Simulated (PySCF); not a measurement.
# [Rh2Cl]+: a ladder of methods, part 4 of 4

PySCF 2.14.0; PBE0, basis Cl def2-TZVP, Rh def2-TZVP with ECP28, scalar-relativistic core potentials, no spin–orbit coupling, density fitting. The steps go on from the part before.

### 9 TPSS

The input, scf.py:

```python
from pyscf import gto, scf, dft
mol = gto.M(atom='''
Cl    -0.000000     0.000000    -1.104490
Rh     1.764341    -0.000000     0.183797
Rh    -1.764341     0.000000     0.183797''',
    basis={'Cl': 'def2-TZVP', 'Rh': 'def2-TZVP'},
    ecp={'Rh': 'def2-TZVP'},
    charge=1, spin=0)
mf = dft.RKS(mol, xc='TPSS')
mf.grids.atom_grid = (90, 434)
aux = {'Cl': 'def2-universal-JKFIT', 'Rh': 'def2-universal-JKFIT'}
mf = mf.density_fit(auxbasis=aux)
mf.conv_tol = 1e-08
mf.diis_space = 10
mf.max_cycle = 60
mf.verbose = 4
mf.kernel()
```

Standard output:

```text
init E= -680.944093622473
cycle= 1 E= -680.871180898734  delta_E= 0.0729  |g|= 0.446  |ddm|= 2.08
  HOMO = -0.413624705984575  LUMO = -0.404087942425549  gap/eV = 0.25951
cycle= 2 E= -680.227170657703  delta_E= 0.644  |g|= 1.79  |ddm|= 2.32
  HOMO = -0.385198227468495  LUMO = -0.382107364413661  gap/eV = 0.08411
cycle= 3 E= -680.904017129185  delta_E= -0.677  |g|= 0.419  |ddm|= 0.992
cycle= 4 E= -680.003830159028  delta_E=  0.9  |g|= 1.81  |ddm|= 1.54
  HOMO = -0.388260900450617  LUMO = -0.38396784806485  gap/eV = 0.11682
cycle= 5 E= -680.864729757111  delta_E= -0.861  |g|= 0.652  |ddm|= 2.07
  HOMO = -0.384236917446584  LUMO = -0.381970906579015  gap/eV = 0.06166
cycle= 6 E= -680.946559766664  delta_E= -0.0818  |g|= 0.265  |ddm|= 0.354
cycle= 7 E= -680.92884886821  delta_E= 0.0177  |g|= 0.264  |ddm|= 1.94
  HOMO = -0.380373776915015  LUMO = -0.378086609166044  gap/eV = 0.06224
cycle= 8 E= -680.954715585813  delta_E= -0.0259  |g|= 0.185  |ddm|= 1.92
  HOMO = -0.376559330571109  LUMO = -0.374603548492237  gap/eV = 0.05322
cycle= 9 E= -680.956953033582  delta_E= -0.00224  |g|= 0.106  |ddm|= 0.325
  HOMO = -0.373488842699721  LUMO = -0.371987854687619  gap/eV = 0.04084
cycle= 10 E= -680.812883927214  delta_E= 0.144  |g|= 0.738  |ddm|= 1.49
  HOMO = -0.373654767561118  LUMO = -0.372296144074426  gap/eV = 0.03697
cycle= 11 E= -680.85246107518  delta_E= -0.0396  |g|= 0.624  |ddm|= 0.103
cycle= 12 E= -680.827823964607  delta_E= 0.0246  |g|= 0.712  |ddm|= 0.848
cycle= 13 E= -680.745158060068  delta_E= 0.0827  |g|= 0.908  |ddm|= 0.224
  HOMO = -0.370194283424369  LUMO = -0.368713450445899  gap/eV = 0.04030
cycle= 14 E= -680.710589124848  delta_E= 0.0346  |g|= 0.964  |ddm|= 0.477
  HOMO = -0.372186710033125  LUMO = -0.371067761524503  gap/eV = 0.03045
cycle= 15 E= -680.901557882593  delta_E= -0.191  |g|= 0.47  |ddm|= 0.89
cycle= 16 E= -680.903622885864  delta_E= -0.00207  |g|= 0.471  |ddm|= 1.28
  HOMO = -0.373376254994626  LUMO = -0.372128363315177  gap/eV = 0.03396
cycle= 17 E= -680.954704178189  delta_E= -0.0511  |g|= 0.166  |ddm|= 0.849
  HOMO = -0.370990566273199  LUMO = -0.369963585003113  gap/eV = 0.02795
cycle= 18 E= -680.90671772105  delta_E= 0.048  |g|= 0.397  |ddm|= 1.49
cycle= 19 E= -680.960167301773  delta_E= -0.0534  |g|= 0.0721  |ddm|=  1.5
  HOMO = -0.371847756585661  LUMO = -0.370464457778861  gap/eV = 0.03764
cycle= 20 E= -680.93386659086  delta_E= 0.0263  |g|= 0.291  |ddm|= 0.878
cycle= 21 E= -680.946793518672  delta_E= -0.0129  |g|= 0.218  |ddm|= 1.31
cycle= 22 E= -680.94377312528  delta_E= 0.00302  |g|= 0.252  |ddm|= 0.897
cycle= 23 E= -680.89899232858  delta_E= 0.0448  |g|= 0.446  |ddm|= 1.76
cycle= 24 E= -680.890746151685  delta_E= 0.00825  |g|= 0.508  |ddm|= 1.16
cycle= 25 E= -680.886196285579  delta_E= 0.00455  |g|= 0.509  |ddm|= 1.51
cycle= 26 E= -680.937997418784  delta_E= -0.0518  |g|= 0.287  |ddm|= 1.75
cycle= 27 E= -680.92786913294  delta_E= 0.0101  |g|= 0.325  |ddm|= 0.37
  HOMO = -0.371793648079474  LUMO = -0.369566971710066  gap/eV = 0.06059
cycle= 28 E= -680.89442806817  delta_E= 0.0334  |g|= 0.463  |ddm|= 0.56
  HOMO = -0.371475008845878  LUMO = -0.369594415271758  gap/eV = 0.05117
cycle= 29 E= -680.908899587338  delta_E= -0.0145  |g|= 0.39  |ddm|= 0.133
cycle= 30 E= -680.954079351159  delta_E= -0.0452  |g|= 0.112  |ddm|= 1.32
cycle= 31 E= -680.909072688772  delta_E= 0.045  |g|= 0.409  |ddm|= 1.44
  HOMO = -0.372326304904793  LUMO = -0.370235512018409  gap/eV = 0.05689
cycle= 32 E= -680.938495915793  delta_E= -0.0294  |g|= 0.179  |ddm|= 1.51
  HOMO = -0.37159938497474  LUMO = -0.37011172276158  gap/eV = 0.04048
cycle= 33 E= -680.913416768172  delta_E= 0.0251  |g|= 0.414  |ddm|= 1.14
  HOMO = -0.373120365383725  LUMO = -0.370758291990872  gap/eV = 0.06428
cycle= 34 E= -680.916573991928  delta_E= -0.00316  |g|= 0.406  |ddm|= 0.112
  HOMO = -0.369956267336703  LUMO = -0.367556664474233  gap/eV = 0.06530
cycle= 35 E= -680.766428460941  delta_E= 0.15  |g|= 0.858  |ddm|= 1.51
  HOMO = -0.37010631879864  LUMO = -0.3689265147815  gap/eV = 0.03210
cycle= 36 E= -680.93223585491  delta_E= -0.166  |g|= 0.302  |ddm|= 1.19
  HOMO = -0.371604057684216  LUMO = -0.369584275139205  gap/eV = 0.05496
cycle= 37 E= -680.917306447942  delta_E= 0.0149  |g|= 0.405  |ddm|= 0.678
  HOMO = -0.371990539857412  LUMO = -0.369705422354051  gap/eV = 0.06218
cycle= 38 E= -680.924498970064  delta_E= -0.00719  |g|= 0.362  |ddm|= 0.122
  HOMO = -0.371504781315663  LUMO = -0.369801029162932  gap/eV = 0.04636
cycle= 39 E= -680.895499235592  delta_E= 0.029  |g|= 0.488  |ddm|= 0.334
  HOMO = -0.371713645776085  LUMO = -0.370116103375046  gap/eV = 0.04347
cycle= 40 E= -680.906614332186  delta_E= -0.0111  |g|= 0.444  |ddm|= 0.119
  HOMO = -0.373245121356355  LUMO = -0.367653660831764  gap/eV = 0.15215
cycle= 41 E= -680.894543893712  delta_E= 0.0121  |g|= 0.469  |ddm|= 1.62
  HOMO = -0.374212062968868  LUMO = -0.370187767354564  gap/eV = 0.10951
cycle= 42 E= -680.899363121354  delta_E= -0.00482  |g|= 0.451  |ddm|= 0.877
  HOMO = -0.373120705640751  LUMO = -0.366288682875379  gap/eV = 0.18591
cycle= 43 E= -680.678254771856  delta_E= 0.221  |g|= 1.03  |ddm|= 1.71
  HOMO = -0.372699944619269  LUMO = -0.371462346089238  gap/eV = 0.03368
cycle= 44 E= -680.899451626834  delta_E= -0.221  |g|= 0.477  |ddm|= 1.37
  HOMO = -0.372723448141745  LUMO = -0.36977614280676  gap/eV = 0.08020
cycle= 45 E= -680.882473957965  delta_E= 0.017  |g|= 0.545  |ddm|= 0.462
  HOMO = -0.367860305665821  LUMO = -0.366533566277033  gap/eV = 0.03610
cycle= 46 E= -680.640559143905  delta_E= 0.242  |g|= 1.13  |ddm|= 1.78
  HOMO = -0.368385269043577  LUMO = -0.366602765744709  gap/eV = 0.04850
cycle= 47 E= -680.902486527774  delta_E= -0.262  |g|= 0.448  |ddm|= 1.53
  HOMO = -0.371299519107893  LUMO = -0.369214568110221  gap/eV = 0.05673
cycle= 48 E= -680.90449364505  delta_E= -0.00201  |g|= 0.445  |ddm|= 1.59
  HOMO = -0.371852690533719  LUMO = -0.368553623226444  gap/eV = 0.08977
cycle= 49 E= -680.909673387515  delta_E= -0.00518  |g|= 0.421  |ddm|= 0.18
  HOMO = -0.373112828936887  LUMO = -0.371124622375687  gap/eV = 0.05410
cycle= 50 E= -680.945371762479  delta_E= -0.0357  |g|= 0.18  |ddm|= 0.615
  HOMO = -0.370640564815257  LUMO = -0.367917619311434  gap/eV = 0.07410
cycle= 51 E= -680.949612335137  delta_E= -0.00424  |g|= 0.17  |ddm|= 0.963
  HOMO = -0.370142183659852  LUMO = -0.36765552999226  gap/eV = 0.06767
cycle= 52 E= -680.889271394537  delta_E= 0.0603  |g|= 0.479  |ddm|= 1.63
  HOMO = -0.37068660848509  LUMO = -0.369005871260584  gap/eV = 0.04574
cycle= 53 E= -680.927003772619  delta_E= -0.0377  |g|= 0.272  |ddm|= 0.727
  HOMO = -0.373323147049799  LUMO = -0.371310504892144  gap/eV = 0.05477
cycle= 54 E= -680.952713968554  delta_E= -0.0257  |g|= 0.159  |ddm|= 1.31
cycle= 55 E= -680.950844625418  delta_E= 0.00187  |g|= 0.189  |ddm|= 0.749
cycle= 56 E= -680.953093451579  delta_E= -0.00225  |g|= 0.151  |ddm|= 0.355
cycle= 57 E= -680.865817817698  delta_E= 0.0873  |g|= 0.581  |ddm|= 1.72
  HOMO = -0.371208560634214  LUMO = -0.370096626098097  gap/eV = 0.03026
cycle= 58 E= -680.94617292909  delta_E= -0.0804  |g|= 0.237  |ddm|= 1.33
cycle= 59 E= -680.914540672729  delta_E= 0.0316  |g|= 0.373  |ddm|= 1.57
cycle= 60 E= -680.950639205858  delta_E= -0.0361  |g|= 0.167  |ddm|= 0.957
SCF not converged.
init E= -680.944093622473
cycle= 1 E= -680.871180898733  delta_E= 0.0729  |g|= 0.446  |ddm|= 2.08
  HOMO = -0.413624705984567  LUMO = -0.404087942425537  gap/eV = 0.25951
cycle= 2 E= -680.227170657703  delta_E= 0.644  |g|= 1.79  |ddm|= 2.32
  HOMO = -0.383843303116727  LUMO = -0.380983867317417  gap/eV = 0.07781
cycle= 3 E= -680.904452489772  delta_E= -0.677  |g|= 0.415  |ddm|= 1.02
cycle= 4 E= -679.743107776395  delta_E= 1.16  |g|= 1.98  |ddm|= 2.31
  HOMO = -0.39208193518553  LUMO = -0.385422240209272  gap/eV = 0.18122
cycle= 5 E= -680.913162990422  delta_E= -1.17  |g|= 0.423  |ddm|= 1.53
cycle= 6 E= -680.299484552173  delta_E= 0.614  |g|= 1.52  |ddm|= 1.64
  HOMO = -0.371213302605084  LUMO = -0.369338368662869  gap/eV = 0.05102
cycle= 7 E= -680.885809515373  delta_E= -0.586  |g|= 0.554  |ddm|= 1.68
  HOMO = -0.372954624301169  LUMO = -0.371621752638563  gap/eV = 0.03627
cycle= 8 E= -680.91280604879  delta_E= -0.027  |g|= 0.308  |ddm|= 1.95
  HOMO = -0.376332179087248  LUMO = -0.373075580808132  gap/eV = 0.08862
cycle= 9 E= -680.91606928956  delta_E= -0.00326  |g|= 0.398  |ddm|= 1.89
cycle= 10 E= -680.786203761597  delta_E= 0.13  |g|= 0.843  |ddm|= 1.73
cycle= 11 E= -680.95389957101  delta_E= -0.168  |g|= 0.153  |ddm|= 1.01
cycle= 12 E= -680.909404421949  delta_E= 0.0445  |g|= 0.371  |ddm|= 1.86
cycle= 13 E= -680.934931685199  delta_E= -0.0255  |g|= 0.306  |ddm|= 1.84
cycle= 14 E= -680.950703721613  delta_E= -0.0158  |g|= 0.212  |ddm|= 0.91
cycle= 15 E= -680.933494994074  delta_E= 0.0172  |g|= 0.219  |ddm|=  1.3
cycle= 16 E= -680.947958446524  delta_E= -0.0145  |g|= 0.216  |ddm|= 1.63
cycle= 17 E= -680.91577850024  delta_E= 0.0322  |g|= 0.364  |ddm|= 1.26
cycle= 18 E= -680.899843613789  delta_E= 0.0159  |g|= 0.454  |ddm|= 1.78
cycle= 19 E= -680.952101656471  delta_E= -0.0523  |g|= 0.198  |ddm|= 1.32
cycle= 20 E= -680.69267298333  delta_E= 0.259  |g|= 0.993  |ddm|= 1.44
SCF not converged.
init E= -680.69267298333
  HOMO = -0.184132946187892  LUMO = -0.132964227309828  gap/eV = 1.39237
cycle= 1 E= -660.958157783123  delta_E= 19.7  |g|= 6.36  |ddm|= 5.36
  HOMO = -1.5209309642115  LUMO = -1.51938243358888  gap/eV = 0.04214
cycle= 2 E= -438.291985985001  delta_E=  223  |g|= 18.8  |ddm|= 24.2
  HOMO = -0.779997635794655  LUMO = -0.70073103060166  gap/eV = 2.15695
cycle= 3 E= -639.933279436774  delta_E= -202  |g|= 10.3  |ddm|=   16
  HOMO = -0.649548086676816  LUMO = -0.468497310404544  gap/eV = 4.92664
cycle= 4 E= -649.1562404861  delta_E= -9.22  |g|= 8.47  |ddm|= 4.47
  HOMO = -0.486437827978643  LUMO = -0.359967098435215  gap/eV = 3.44144
cycle= 5 E= -655.063712837444  delta_E= -5.91  |g|= 7.53  |ddm|= 2.88
  HOMO = -0.464104263215661  LUMO = -0.432225376079436  gap/eV = 0.86747
cycle= 6 E= -662.926127895243  delta_E= -7.86  |g|= 8.11  |ddm|= 1.99
  HOMO = -0.473571493317336  LUMO = -0.359525786022146  gap/eV = 3.10334
cycle= 7 E= -662.688724124791  delta_E= 0.237  |g|= 8.13  |ddm|= 0.219
  HOMO = -0.48538993191083  LUMO = -0.389194681920482  gap/eV = 2.61761
cycle= 8 E= -664.785234492077  delta_E= -2.1  |g|= 7.85  |ddm|= 0.521
  HOMO = -0.403659525353666  LUMO = -0.222657724665218  gap/eV = 4.92531
cycle= 9 E= -659.675655959811  delta_E= 5.11  |g|= 7.34  |ddm|= 1.84
  HOMO = -0.577225225953177  LUMO = -0.559152970163329  gap/eV = 0.49177
cycle= 10 E= -678.04674031613  delta_E= -18.4  |g|= 3.46  |ddm|= 5.76
  HOMO = -0.167207571958028  LUMO = -0.159400138950993  gap/eV = 0.21245
cycle= 11 E= -671.83122877462  delta_E= 6.22  |g|= 5.37  |ddm|= 3.92
  HOMO = -0.212211852468398  LUMO = -0.140747745749406  gap/eV = 1.94464
cycle= 12 E= -657.907536171301  delta_E= 13.9  |g|= 5.93  |ddm|= 7.06
  HOMO = -0.298223249833657  LUMO = -0.295363861706459  gap/eV = 0.07781
cycle= 13 E= -674.746987299155  delta_E= -16.8  |g|= 3.72  |ddm|= 6.91
  HOMO = -0.360678103402111  LUMO = -0.270174142009404  gap/eV = 2.46274
cycle= 14 E= -675.188588736408  delta_E= -0.442  |g|= 3.59  |ddm|= 0.504
  HOMO = -0.365642281989321  LUMO = -0.279905513747225  gap/eV = 2.33302
cycle= 15 E= -675.574141755952  delta_E= -0.386  |g|=  3.6  |ddm|= 0.339
  HOMO = -0.383816483411679  LUMO = -0.337830001584194  gap/eV = 1.25136
cycle= 16 E= -677.62489568286  delta_E= -2.05  |g|= 3.26  |ddm|= 1.39
  HOMO = -0.427738650793574  LUMO = -0.365485617614812  gap/eV = 1.69399
cycle= 17 E= -679.366942669579  delta_E= -1.74  |g|= 2.14  |ddm|= 1.58
  HOMO = -0.406854314766037  LUMO = -0.33227440242717  gap/eV = 2.02942
cycle= 18 E= -679.654594675688  delta_E= -0.288  |g|= 1.88  |ddm|= 0.511
  HOMO = -0.407174567363249  LUMO = -0.344813438419727  gap/eV = 1.69693
cycle= 19 E= -679.882853659146  delta_E= -0.228  |g|= 1.72  |ddm|= 0.294
  HOMO = -0.382626620575961  LUMO = -0.380022833881415  gap/eV = 0.07085
cycle= 20 E= -680.386550563332  delta_E= -0.504  |g|= 1.58  |ddm|= 1.97
  HOMO = -0.294326112499638  LUMO = -0.22831869750477  gap/eV = 1.79615
cycle= 21 E= -679.796210302728  delta_E= 0.59  |g|= 2.01  |ddm|= 0.824
  HOMO = -0.324214382988358  LUMO = -0.234644451662468  gap/eV = 2.43732
cycle= 22 E= -679.682288776202  delta_E= 0.114  |g|= 2.04  |ddm|= 0.227
  HOMO = -0.310157794929945  LUMO = -0.22497205961729  gap/eV = 2.31802
cycle= 23 E= -679.41249881076  delta_E= 0.27  |g|=  2.2  |ddm|= 0.272
  HOMO = -0.304984543397863  LUMO = -0.22034611300815  gap/eV = 2.30313
cycle= 24 E= -679.125271635599  delta_E= 0.287  |g|= 2.37  |ddm|=  0.3
  HOMO = -0.328842774863746  LUMO = -0.236361562224642  gap/eV = 2.51654
cycle= 25 E= -679.274882572894  delta_E= -0.15  |g|= 2.26  |ddm|= 0.194
  HOMO = -0.329723325169006  LUMO = -0.233925531822537  gap/eV = 2.60679
cycle= 26 E= -679.179295840391  delta_E= 0.0956  |g|= 2.32  |ddm|= 0.157
  HOMO = -0.327847487820894  LUMO = -0.230769988838137  gap/eV = 2.64161
cycle= 27 E= -679.167047475662  delta_E= 0.0122  |g|= 2.32  |ddm|= 0.13
  HOMO = -0.339551652876612  LUMO = -0.239464475506166  gap/eV = 2.72351
cycle= 28 E= -679.22411911807  delta_E= -0.0571  |g|= 2.26  |ddm|= 0.144
  HOMO = -0.350008796452462  LUMO = -0.251581666728697  gap/eV = 2.67834
cycle= 29 E= -679.379763161363  delta_E= -0.156  |g|= 2.15  |ddm|= 0.164
cycle= 30 E= -672.906907206504  delta_E= 6.47  |g|= 4.64  |ddm|= 4.43
SCF not converged.
  HOMO = -0.679752394246139  LUMO = -0.570227260028155  gap/eV = 2.98033
macro= 0  E= -676.723143993708  delta_E= -3.81624  |g|= 3.96033  3 KF 15 JK
macro= 1  E= -680.079799867175  delta_E= -3.35666  |g|= 1.67044  3 KF 15 JK
macro= 2  E= -680.519699535711  delta_E= -0.4399  |g|= 1.05526  3 KF 15 JK
macro= 3  E= -680.798352456819  delta_E= -0.278653  |g|= 0.367416  3 KF 17 JK
macro= 4  E= -680.895231717031  delta_E= -0.0968793  |g|= 0.237156  3 KF 17 JK
macro= 5  E= -680.89582099738  delta_E= -0.00058928  |g|= 0.128556  2 KF 7 JK
macro= 6  E= -680.902260812917  delta_E= -0.00643982  |g|= 0.090337  3 KF 14 JK
macro= 7  E= -680.915412809422  delta_E= -0.013152  |g|= 0.039142  3 KF 12 JK
macro= 8  E= -680.928813078531  delta_E= -0.0134003  |g|= 0.189335  3 KF 18 JK
macro= 9  E= -680.947630357089  delta_E= -0.0188173  |g|= 0.159254  3 KF 14 JK
macro= 10  E= -680.954888475258  delta_E= -0.00725812  |g|= 0.084234  3 KF 19 JK
macro= 11  E= -680.952169148557  delta_E= 0.00271933  |g|= 0.0428548  2 KF 7 JK
macro= 12  E= -680.956545257174  delta_E= -0.00437611  |g|= 0.152306  2 KF 8 JK
macro= 13  E= -680.959843960095  delta_E= -0.0032987  |g|= 0.0893723  2 KF 8 JK
macro= 14  E= -680.959564723755  delta_E= 0.000279236  |g|= 0.019008  3 KF 17 JK
macro= 15  E= -680.959651618381  delta_E= -8.68946e-05  |g|= 0.0138659  3 KF 14 JK
macro= 16  E= -680.961153487244  delta_E= -0.00150187  |g|= 0.0775626  2 KF 9 JK
macro= 17  E= -680.961066393825  delta_E= 8.70934e-05  |g|= 0.0058345  4 KF 22 JK
macro= 18  E= -680.961648887068  delta_E= -0.000582493  |g|= 0.0100043  3 KF 16 JK
macro= 19  E= -680.961743037117  delta_E= -9.415e-05  |g|= 0.0021168  3 KF 17 JK
macro= 20  E= -680.961755631223  delta_E= -1.25941e-05  |g|= 4.36657e-05  4 KF 26 JK
macro= 21  E= -680.961755631407  delta_E= -1.83718e-10  |g|= 3.83951e-05  1 KF 2 JK
macro X = 22  E=-680.961755631407  |g|= 3.83951e-05  total 62 KF 332 JK
converged SCF energy = -680.961755631407
```

This level took 2.9 min.

```
energy                 : -680.961756 Eh
Mulliken charge of Cl1 : -0.16 e
```

The dipole of an ion depends on the origin, here the centre of mass.

### 10 The ladder

| level | vertical ionisation energy (eV) | vertical electron affinity (eV) | −ε(HOMO) (eV) | gap (eV) | dipole (D) | wall time |
| --- | --- | --- | --- | --- | --- | --- |
| PBE0 | 12.71 | 8.20 | 11.51 | 2.48 | 1.90 | 2.3 s |
| HF | 11.60 | 6.99 | 15.13 | 10.74 | 3.18 | 4.3 s |
| PBE | 12.97 | 7.80 | 10.10 | -0.19 | 1.41 | 100 s |
| B3LYP | 12.93 | 8.20 | 11.28 | 1.88 | 1.75 | 8.7 s |
| r2SCAN | 12.67 | 8.31 | 10.16 | -0.01 | 1.60 | 2.9 min |
| TPSSh | 12.57 | 8.13 | 10.48 | 0.87 | 1.75 | 20 s |
| TPSS | – | – | 10.00 | -0.08 | 1.56 | 2.9 min |

Times are for 2 threads of Intel Xeon 6975P-C (Granite Rapids), shared host; PBE0 starts from its own converged density, so its time is not comparable. A dash stands where a species or a free atom was not run at that level, or the quantity is not defined.

### 11 Results

This closing draws on all 4 parts.

```
                         quantity                          value
vertical ionisation energy, range   11.60 (HF) to 12.97 (PBE) eV
vertical electron affinity, range  6.99 (HF) to 8.31 (r2SCAN) eV
               orbital gap, range   -0.19 (PBE) to 10.74 (HF) eV
```

**Reading.** The vertical ionisation energy spreads over 1.36 eV, from HF to PBE; without a CCSD(T) value for it there is no yardstick here. A negative gap means that an empty level lies below a filled one. Spin contamination is strong in at least one of the open-shell species at PBE0, HF, PBE, B3LYP, r2SCAN, TPSSh. The stability of the closed-shell solution was not tested.
